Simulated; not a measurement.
**BHLYP/cc-pVTZ run of CH2O2 (SMILES O=CO)**

What is the electronic atomisation energy of CH2O2 at BHLYP/cc-pVTZ? 

Program for the calculation: unnamed code.

49 further runs of the same task are left out: 49 set aside as unsound or not needed.

### 1 The structure to begin with

CH2O2 has 5 atoms, charge 0, and is taken as a singlet. As SMILES, `O=CO`. Geometry: relaxed at PBE0-D4/def2-TZVP. This is one conformer, not always the lowest.

Bond lengths: O1–C2 1.194 Å, C2–O3 1.335 Å, C2–H4 1.099 Å, O3–H5 0.969 Å. Angles: O1–C2–O3 125.1°, O1–C2–H4 125.1°, O3–C2–H4 109.8°, C2–O3–H5 107.3°.

### 2 A single-point energy at BHLYP/cc-pVTZ

Contents of input.yaml:

```yaml
crystal:
  periodic: [false, false, false]
  atoms:
    - {symbol: O, position_ang: [-0.387130, -0.425720, 1.205310]}
    - {symbol: C, position_ang: [-0.230880, -0.347230, 0.024010]}
    - {symbol: O, position_ang: [0.456980, 0.613310, -0.598030]}
    - {symbol: H, position_ang: [-0.631770, -1.055030, -0.715060]}
    - {symbol: H, position_ang: [0.792790, 1.214660, 0.083770]}
basis:
  gaussian:
    orbitals: cc-pVTZ
hamiltonian:
  xc: {name: BHLYP}
accuracy: high
output:
  orbitals: {seedname: orbitals}
```

Run with:

```sh
dft run input.yaml --threads 1 --pin off --max-ram 3480MiB --events-out events.jsonl --progress --plain --runs-dir runs
```

What it wrote:

```text
Warning: RAYON_NUM_THREADS=1 ignored (pool sized by the plan → 1); use --threads N
Functional definition: BHLYP
  name "BHLYP"
  parameter a = 0.5
  exchange = (1 - a)*b88_x + a*exact_x
  correlation = lyp_c
2047 factors; integrals over basis functions are off by at most 3.3e-9 eV
mean field evaluation 1: about -5159.4401 eV, gradient 4.8e1 eV
mean field evaluation 2: about -5158.1259 eV, gradient 5.7e1 eV
mean field evaluation 4: about -5163.0096 eV, gradient 2.6e0 eV
mean field evaluation 8: about -5163.0215 eV, gradient 1.4e-1 eV
mean field evaluation 16: about -5163.0215 eV, gradient 5.8e-6 eV
mean field -5163.02153708 eV, -189.7375418658 hartree, gradient 6.5e-8 eV, S^2 0.000000; 0 other end points of the search recorded, 0 dependent functions left out
reference -5163.02155715 eV, -189.7375426036 hartree; 12, 12 occupied and 106, 106 virtual orbitals, 2047 factors
Total energy: -5163.02155715 eV, -189.7375426036 hartree
```

Wall time 6.3 s (1 thread of Arm Neoverse V2, shared host); peak memory 0.32 GiB.

### 3 The C atom at the same level

Contents of molecule.yaml:

```yaml
crystal:
  periodic: [false, false, false]
  atoms:
    - symbol: C
      position_ang: [0.000000, 0.000000, 0.000000]
basis:
  gaussian:
    orbitals: cc-pVTZ
magnetization:
  spin_polarized: true
  initial_magnetization: 2
accuracy: high
hamiltonian:
  xc: {name: BHLYP}
```

Run the same way, it converges to -37.84681 Eh (log not shown).

### 4 The H atom, same level

Contents of job.yaml:

```yaml
crystal:
  periodic: [false, false, false]
  atoms:
    - {symbol: H, position_ang: [0.000000, 0.000000, 0.000000]}
basis:
  gaussian:
    orbitals: cc-pVTZ
magnetization:
  spin_polarized: true
  initial_magnetization: 1
hamiltonian:
  xc: {name: BHLYP}
accuracy: high
```

Run with:

```sh
dft run job.yaml --threads 1 --pin off --max-ram 3480MiB --events-out events.jsonl --progress --plain --runs-dir runs
```

What it wrote:

```text
Warning: RAYON_NUM_THREADS=1 ignored (pool sized by the plan → 1); use --threads N
[... 5 set-up lines as earlier in the session ...]
92 factors; integrals over basis functions are off by at most 8.9e-10 eV
mean field evaluation 1: about -13.5553 eV, gradient 8.6e-1 eV
mean field evaluation 2: about -13.5663 eV, gradient 1.6e-1 eV
mean field evaluation 4: about -13.5661 eV, gradient 2.4e-3 eV
mean field evaluation 8: about -13.5661 eV, gradient 1.8e-8 eV
mean field -13.56610583 eV, -0.4985451939 hartree, gradient 5.8e-10 eV, S^2 0.750000; 0 other end points of the search recorded, 0 dependent functions left out
reference -13.56612144 eV, -0.4985457675 hartree; 1, 0 occupied and 13, 14 virtual orbitals, 92 factors
Total energy: -13.56612144 eV, -0.4985457675 hartree
```

Wall time 0.12 s (1 thread of Arm Neoverse V2, shared host).

### 5 The O atom at the same level

Contents of molecule.yaml:

```yaml
crystal:
  periodic: [false, false, false]
  atoms:
    - {symbol: O, position_ang: [0.000000, 0.000000, 0.000000]}
basis:
  gaussian: {orbitals: cc-pVTZ}
magnetization: {spin_polarized: true, initial_magnetization: 2}
hamiltonian: {xc: {name: BHLYP}}
accuracy: high
```

Run the same way, it converges to -75.07293 Eh (log not shown).

### 6 Outcome

At BHLYP/cc-pVTZ:

```
                     quantity          value
       molecule: total energy  -189.73754 Eh
        molecule: HOMO energy      -10.15 eV
        molecule: LUMO energy        1.28 eV
      molecule: HOMO–LUMO gap       11.43 eV
         C atom: total energy   -37.84681 Eh
                 C atom: ⟨S²⟩          2.004
         H atom: total energy    -0.49855 Eh
                 H atom: ⟨S²⟩          0.750
         O atom: total energy   -75.07293 Eh
                 O atom: ⟨S²⟩          2.004
electronic atomisation energy      20.348 eV
```

Taking the molecule apart into free atoms costs 20.35 eV (469 kcal/mol), before zero-point energy and without spin-orbit coupling.
